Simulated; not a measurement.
**128-atom supercell of zincblende ZnSe**

Aim: the perfect cell at several levels of theory (PBEsol, HSE06 and r²SCAN), as the reference that defects and stacks are counted from.

Program: an electronic-structure code, PAW, plane waves. These are calculated values, not measurements.

### 1 The starting cell

128 atoms (64 Zn, 64 Se); a = 15.934 Å, b = 15.934 Å, c = 15.934 Å, α = 60.00°, β = 60.00°, γ = 60.00°.

Plan of the steps: (2) PBEsol single point at the single k point (¼, ¼, ¼), on 1 × data-centre GPU with 8 threads; (3) HSE06 single point at the single k point (¼, ¼, ¼), on 1 × data-centre GPU with 8 threads; (4) r²SCAN single point at the single k point (¼, ¼, ¼), on 1 × data-centre GPU with 8 threads.

### 2 Single point with PBEsol

in.yaml reads:

```yaml
crystal:
  lattice:
    - [0.000000, 11.266746, 11.266746]
    - [11.266746, 0.000000, 11.266746]
    - [11.266746, 11.266746, 0.000000]
  atoms:
    - { symbol: Zn, position: [0.000000, 0.000000, 0.000000] }
    - { symbol: Zn, position: [0.500000, 0.000000, 0.000000] }
    - { symbol: Zn, position: [0.000000, 0.500000, 0.000000] }
    - { symbol: Zn, position: [0.000000, 0.000000, 0.500000] }
    - { symbol: Zn, position: [0.250000, 0.250000, 0.250000] }
    - { symbol: Zn, position: [0.500000, 0.500000, 0.000000] }
    - { symbol: Zn, position: [0.500000, 0.000000, 0.500000] }
    - { symbol: Zn, position: [0.750000, 0.250000, 0.250000] }
    - { symbol: Zn, position: [0.000000, 0.500000, 0.500000] }
    - { symbol: Zn, position: [0.250000, 0.750000, 0.250000] }
    - { symbol: Zn, position: [0.250000, 0.250000, 0.750000] }
    - { symbol: Zn, position: [0.500000, 0.500000, 0.500000] }
    - { symbol: Zn, position: [0.750000, 0.750000, 0.250000] }
    - { symbol: Zn, position: [0.750000, 0.250000, 0.750000] }
    - { symbol: Zn, position: [0.250000, 0.750000, 0.750000] }
    - { symbol: Zn, position: [0.750000, 0.750000, 0.750000] }
    - { symbol: Zn, position: [0.000000, 0.000000, 0.250000] }
    - { symbol: Zn, position: [0.250000, 0.250000, 0.000000] }
    - { symbol: Zn, position: [0.500000, 0.000000, 0.250000] }
    - { symbol: Zn, position: [0.750000, 0.250000, 0.000000] }
    - { symbol: Zn, position: [0.000000, 0.500000, 0.250000] }
    - { symbol: Zn, position: [0.250000, 0.750000, 0.000000] }
    - { symbol: Zn, position: [0.000000, 0.000000, 0.750000] }
    - { symbol: Zn, position: [0.250000, 0.250000, 0.500000] }
    - { symbol: Zn, position: [0.500000, 0.500000, 0.250000] }
    - { symbol: Zn, position: [0.750000, 0.750000, 0.000000] }
    - { symbol: Zn, position: [0.500000, 0.000000, 0.750000] }
    - { symbol: Zn, position: [0.750000, 0.250000, 0.500000] }
    - { symbol: Zn, position: [0.000000, 0.500000, 0.750000] }
    - { symbol: Zn, position: [0.250000, 0.750000, 0.500000] }
    - { symbol: Zn, position: [0.500000, 0.500000, 0.750000] }
    - { symbol: Zn, position: [0.750000, 0.750000, 0.500000] }
    - { symbol: Zn, position: [0.000000, 0.250000, 0.000000] }
    - { symbol: Zn, position: [0.250000, 0.000000, 0.250000] }
    - { symbol: Zn, position: [0.500000, 0.250000, 0.000000] }
    - { symbol: Zn, position: [0.750000, 0.000000, 0.250000] }
    - { symbol: Zn, position: [0.000000, 0.750000, 0.000000] }
    - { symbol: Zn, position: [0.000000, 0.250000, 0.500000] }
    - { symbol: Zn, position: [0.250000, 0.500000, 0.250000] }
    - { symbol: Zn, position: [0.500000, 0.750000, 0.000000] }
    - { symbol: Zn, position: [0.250000, 0.000000, 0.750000] }
    - { symbol: Zn, position: [0.500000, 0.250000, 0.500000] }
    - { symbol: Zn, position: [0.750000, 0.500000, 0.250000] }
    - { symbol: Zn, position: [0.750000, 0.000000, 0.750000] }
    - { symbol: Zn, position: [0.000000, 0.750000, 0.500000] }
    - { symbol: Zn, position: [0.250000, 0.500000, 0.750000] }
    - { symbol: Zn, position: [0.500000, 0.750000, 0.500000] }
    - { symbol: Zn, position: [0.750000, 0.500000, 0.750000] }
    - { symbol: Zn, position: [0.250000, 0.000000, 0.000000] }
    - { symbol: Zn, position: [0.750000, 0.000000, 0.000000] }
    - { symbol: Zn, position: [0.000000, 0.250000, 0.250000] }
    - { symbol: Zn, position: [0.250000, 0.500000, 0.000000] }
    - { symbol: Zn, position: [0.250000, 0.000000, 0.500000] }
    - { symbol: Zn, position: [0.500000, 0.250000, 0.250000] }
    - { symbol: Zn, position: [0.750000, 0.500000, 0.000000] }
    - { symbol: Zn, position: [0.750000, 0.000000, 0.500000] }
    - { symbol: Zn, position: [0.000000, 0.750000, 0.250000] }
    - { symbol: Zn, position: [0.000000, 0.250000, 0.750000] }
    - { symbol: Zn, position: [0.250000, 0.500000, 0.500000] }
    - { symbol: Zn, position: [0.500000, 0.750000, 0.250000] }
    - { symbol: Zn, position: [0.500000, 0.250000, 0.750000] }
    - { symbol: Zn, position: [0.750000, 0.500000, 0.500000] }
    - { symbol: Zn, position: [0.000000, 0.750000, 0.750000] }
    - { symbol: Zn, position: [0.500000, 0.750000, 0.750000] }
    - { symbol: Se, position: [0.062500, 0.062500, 0.062500] }
    - { symbol: Se, position: [0.562500, 0.062500, 0.062500] }
    - { symbol: Se, position: [0.062500, 0.562500, 0.062500] }
    - { symbol: Se, position: [0.062500, 0.062500, 0.562500] }
    - { symbol: Se, position: [0.312500, 0.312500, 0.312500] }
    - { symbol: Se, position: [0.562500, 0.562500, 0.062500] }
    - { symbol: Se, position: [0.562500, 0.062500, 0.562500] }
    - { symbol: Se, position: [0.812500, 0.312500, 0.312500] }
    - { symbol: Se, position: [0.062500, 0.562500, 0.562500] }
    - { symbol: Se, position: [0.312500, 0.812500, 0.312500] }
    - { symbol: Se, position: [0.312500, 0.312500, 0.812500] }
    - { symbol: Se, position: [0.562500, 0.562500, 0.562500] }
    - { symbol: Se, position: [0.812500, 0.812500, 0.312500] }
    - { symbol: Se, position: [0.812500, 0.312500, 0.812500] }
    - { symbol: Se, position: [0.312500, 0.812500, 0.812500] }
    - { symbol: Se, position: [0.812500, 0.812500, 0.812500] }
    - { symbol: Se, position: [0.062500, 0.062500, 0.312500] }
    - { symbol: Se, position: [0.312500, 0.312500, 0.062500] }
    - { symbol: Se, position: [0.562500, 0.062500, 0.312500] }
    - { symbol: Se, position: [0.812500, 0.312500, 0.062500] }
    - { symbol: Se, position: [0.062500, 0.562500, 0.312500] }
    - { symbol: Se, position: [0.312500, 0.812500, 0.062500] }
    - { symbol: Se, position: [0.062500, 0.062500, 0.812500] }
    - { symbol: Se, position: [0.312500, 0.312500, 0.562500] }
    - { symbol: Se, position: [0.562500, 0.562500, 0.312500] }
    - { symbol: Se, position: [0.812500, 0.812500, 0.062500] }
    - { symbol: Se, position: [0.562500, 0.062500, 0.812500] }
    - { symbol: Se, position: [0.812500, 0.312500, 0.562500] }
    - { symbol: Se, position: [0.062500, 0.562500, 0.812500] }
    - { symbol: Se, position: [0.312500, 0.812500, 0.562500] }
    - { symbol: Se, position: [0.562500, 0.562500, 0.812500] }
    - { symbol: Se, position: [0.812500, 0.812500, 0.562500] }
    - { symbol: Se, position: [0.062500, 0.312500, 0.062500] }
    - { symbol: Se, position: [0.312500, 0.062500, 0.312500] }
    - { symbol: Se, position: [0.562500, 0.312500, 0.062500] }
    - { symbol: Se, position: [0.812500, 0.062500, 0.312500] }
    - { symbol: Se, position: [0.062500, 0.812500, 0.062500] }
    - { symbol: Se, position: [0.062500, 0.312500, 0.562500] }
    - { symbol: Se, position: [0.312500, 0.562500, 0.312500] }
    - { symbol: Se, position: [0.562500, 0.812500, 0.062500] }
    - { symbol: Se, position: [0.312500, 0.062500, 0.812500] }
    - { symbol: Se, position: [0.562500, 0.312500, 0.562500] }
    - { symbol: Se, position: [0.812500, 0.562500, 0.312500] }
    - { symbol: Se, position: [0.812500, 0.062500, 0.812500] }
    - { symbol: Se, position: [0.062500, 0.812500, 0.562500] }
    - { symbol: Se, position: [0.312500, 0.562500, 0.812500] }
    - { symbol: Se, position: [0.562500, 0.812500, 0.562500] }
    - { symbol: Se, position: [0.812500, 0.562500, 0.812500] }
    - { symbol: Se, position: [0.312500, 0.062500, 0.062500] }
    - { symbol: Se, position: [0.812500, 0.062500, 0.062500] }
    - { symbol: Se, position: [0.062500, 0.312500, 0.312500] }
    - { symbol: Se, position: [0.312500, 0.562500, 0.062500] }
    - { symbol: Se, position: [0.312500, 0.062500, 0.562500] }
    - { symbol: Se, position: [0.562500, 0.312500, 0.312500] }
    - { symbol: Se, position: [0.812500, 0.562500, 0.062500] }
    - { symbol: Se, position: [0.812500, 0.062500, 0.562500] }
    - { symbol: Se, position: [0.062500, 0.812500, 0.312500] }
    - { symbol: Se, position: [0.062500, 0.312500, 0.812500] }
    - { symbol: Se, position: [0.312500, 0.562500, 0.562500] }
    - { symbol: Se, position: [0.562500, 0.812500, 0.312500] }
    - { symbol: Se, position: [0.562500, 0.312500, 0.812500] }
    - { symbol: Se, position: [0.812500, 0.562500, 0.562500] }
    - { symbol: Se, position: [0.062500, 0.812500, 0.812500] }
    - { symbol: Se, position: [0.562500, 0.812500, 0.812500] }
  symmetry: { detect: false }
kpoints:
  mp_grid: { grid: [1, 1, 1], shift: [0.25, 0.25, 0.25] }
hamiltonian:
  xc: pbesol
scf:
  occupations: { method: fermi_dirac, width: 0.01 }
output:
  forces: true
  eigenvalues: true
  stress: true
  populations: true
  eigenstates: { kpoints: [[0.25, 0.25, 0.25]], e_range: [-6.0, 6.0], localisation: true }
```

What it wrote, cut to the lines that bear on the results:

```text
Pseudopotentials: kind: paw
Functional definition: PBEsol
[...]
Crystal: 128 atoms, lattice volume = 2860.392 Å³
Basis set: ecut = 420 eV, 55849 PW (Γ), exchange–correlation on 216×216×216 points (8 copies of the dense FFT grid, shifted against one another)
Bands: 1076, of which v1, the nominal top of the filled ones, is band 896 counted from 1 (895 counted from 0)
Symmetry: 1 space group operations
k-points: 1
[...]
SCF iter   1: F=—  HF=-557211.031104 eV  |F-HF|=—  |Δ(HF+E_count)|=         —  Δρ=3.58e-3  dr2=3.14e-1  ethr=1.77e-3  ⟨swp⟩=6.0  Hψ=4234  notcnv=0  defer=15
[...]
SCF iter   9: F=-557210.916416 eV  HF=-557210.916416 eV  |F-HF|=4.63e-8  |Δ(HF+E_count)|=   1.64e-7  Δρ=1.41e-6  dr2=4.22e-8  ethr=5.58e-12  ⟨swp⟩=13.0  Hψ=6506  notcnv=0
[...]
NSCF: frozen V_eff on 1 k-points
SCF converged after 9 iterations
Free energy (F): -557210.916416 eV
[...]
E sigma→0 (E₀):  -557210.916416 eV
Fermi energy:    7.722143 eV
[...]
--- Forces (eV/Å), atoms counted from 1 ---
  atom   1  Zn     0.00722799     0.00722773     0.00722951
  atom   2  Zn     0.00722832     0.00722750     0.00722858
  atom   3  Zn     0.00722748     0.00722786     0.00722985
  atom   4  Zn     0.00722664     0.00722661     0.00723142
  atom   5  Zn     0.00722901     0.00722972     0.00722735
  atom   6  Zn     0.00722791     0.00722671     0.00722928
  atom   7  Zn     0.00722685     0.00722713     0.00722886
  atom   8  Zn     0.00722969     0.00722956     0.00722639
[...]
--- Stress (GPa, compression-positive) ---
        0.200388      -0.209965      -0.209965
       -0.209965       0.200388      -0.209965
       -0.209965      -0.209965       0.200388
  P = ⅓ Tr σ = 0.2004 GPa (2.004 kbar)
--- Band table (eV) ---
  k-point 0: bands = [... 884 lower levels ..., "6.2799", "6.3997", "6.3997", "6.3997", "6.4093", "6.4474", "6.4474", "6.4474", "6.5925", "6.5925", "6.8712", "6.8712", "8.5661", "9.4047", "9.5121", "9.5531", "9.6432", "9.6432", "9.6432", "9.8319", "9.8319", "9.8319", "9.8367", "9.8367", [...]
--- Löwdin populations: 128 sites ---
  site symbol       q [e]
     0     Zn     10.7605
     1     Zn     10.7605
[... 126 atoms left out ...]
  spilling = 0.007184 (of n_electrons = 1792.000000)
```

Wall time 97 s (1 × data-centre GPU with 8 threads, shared host); peak host memory 7.6 GiB.

At the single k point (¼, ¼, ¼) the filled levels end at 6.871 eV and the empty ones begin at 8.566 eV, a spacing of 1.69 eV.

Frontier states and how far they spread:

| level (eV) | spin | filling | atoms sharing it | main element | its share | largest atom |
| --- | --- | --- | --- | --- | --- | --- |
| -0.42 | both | 2.00 | 89.3 | Se | 0.75 | – |
| -0.42 | both | 2.00 | 90.7 | Se | 0.75 | – |
| -0.42 | both | 2.00 | 96.8 | Se | 0.75 | – |
| -0.28 | both | 2.00 | 101.3 | Se | 0.76 | – |
| -0.28 | both | 2.00 | 101.3 | Se | 0.76 | – |
| 0.00 | both | 2.00 | 98.3 | Se | 0.77 | – |
| 0.00 | both | 2.00 | 98.3 | Se | 0.77 | – |
| 1.69 | both | 0.00 | 126.9 | Zn | 0.55 | – |

### 3 HSE06 single point

Changes to in.yaml since step 2:

```diff
@@ -138,3 +138,3 @@
 hamiltonian:
-  xc: pbesol
+  xc: hse06
 scf:
@@ -144,3 +144,2 @@
   eigenvalues: true
-  stress: true
   populations: true
```

Only the run's report was kept, not its log:

| item | value |
| --- | --- |
| plane waves | 55849 |
| k points | 1 |
| bands | 1076 |
| electrons | 1792 |
| SCF iterations | 21 |
| outer exchange loops | 3 |
| free energy (eV) | -562633.2249 |
| E at zero smearing (eV) | -562633.2249 |
| Fermi energy (eV) | 7.796 |
| largest force (eV/Å) | 0.010 on atom 1 |

Wall time 8.7 min (1 × data-centre GPU with 8 threads, shared host); peak host memory 15 GiB.

At the single k point (¼, ¼, ¼) the filled levels end at 6.337 eV and the empty ones begin at 9.248 eV, a spacing of 2.91 eV.

The states next to the gap (eigenstates.tsv), from the top filled level:

| level (eV) | spin | filling | atoms sharing it | main element | its share | largest atom |
| --- | --- | --- | --- | --- | --- | --- |
| -0.44 | both | 2.00 | 96.6 | Se | 0.77 | – |
| -0.44 | both | 2.00 | 98.6 | Se | 0.77 | – |
| -0.38 | both | 2.00 | 104.1 | Se | 0.74 | – |
| -0.28 | both | 2.00 | 98.0 | Se | 0.78 | – |
| -0.28 | both | 2.00 | 98.0 | Se | 0.78 | – |
| 0.00 | both | 2.00 | 95.2 | Se | 0.79 | – |
| 0.00 | both | 2.00 | 95.2 | Se | 0.79 | – |
| 2.91 | both | 0.00 | 125.3 | Zn | 0.57 | – |

### 4 Single point with r²SCAN

Changes to in.yaml since step 3:

```diff
@@ -138,3 +138,3 @@
 hamiltonian:
-  xc: hse06
+  xc: r2scan
 scf:
```

The log of this run was not kept. Its report gave:

| item | value |
| --- | --- |
| plane waves | 72377 |
| k points | 1 |
| bands | 1076 |
| electrons | 1792 |
| SCF iterations | 10 |
| free energy (eV) | -563549.9302 |
| E at zero smearing (eV) | -563549.9302 |
| Fermi energy (eV) | 7.856 |
| largest force (eV/Å) | 0.014 on atom 1 |

Wall time 1.8 min (1 × data-centre GPU with 8 threads, shared host); peak host memory 13 GiB.

At the single k point (¼, ¼, ¼) the filled levels end at 6.688 eV and the empty ones begin at 9.017 eV, a spacing of 2.33 eV.

The states next to the gap (eigenstates.tsv), from the top filled level:

| level (eV) | spin | filling | atoms sharing it | main element | its share | largest atom |
| --- | --- | --- | --- | --- | --- | --- |
| -0.43 | both | 2.00 | 88.0 | Se | 0.75 | – |
| -0.43 | both | 2.00 | 92.7 | Se | 0.75 | – |
| -0.39 | both | 2.00 | 109.0 | Se | 0.71 | – |
| -0.28 | both | 2.00 | 101.4 | Se | 0.76 | – |
| -0.28 | both | 2.00 | 101.4 | Se | 0.76 | – |
| 0.00 | both | 2.00 | 98.7 | Se | 0.77 | – |
| 0.00 | both | 2.00 | 98.7 | Se | 0.77 | – |
| 2.33 | both | 0.00 | 125.1 | Zn | 0.58 | – |

### 5 Summary of results

```
 level           time  top filled to lowest empty (eV)  energy (eV/atom)  pressure (GPa)
PBEsol     97 s (GPU)                             1.69        -4353.2103            0.20
 HSE06  8.7 min (GPU)                             2.91        -4395.5721               -
r²SCAN  1.8 min (GPU)                             2.33        -4402.7338               -
```

**In words.** At the same k points, PBEsol gives a spacing 1.22 eV smaller and r²SCAN gives a spacing 0.58 eV smaller than the 2.91 eV of HSE06. The HSE06 single point took about 5.4 times as long as the PBEsol one on the same kind of device. Spin–orbit coupling is left out, which matters for the band edges of the heavier elements here. With one k point the spacing samples only the states that fold onto it, so it can exceed the gap over the zone.
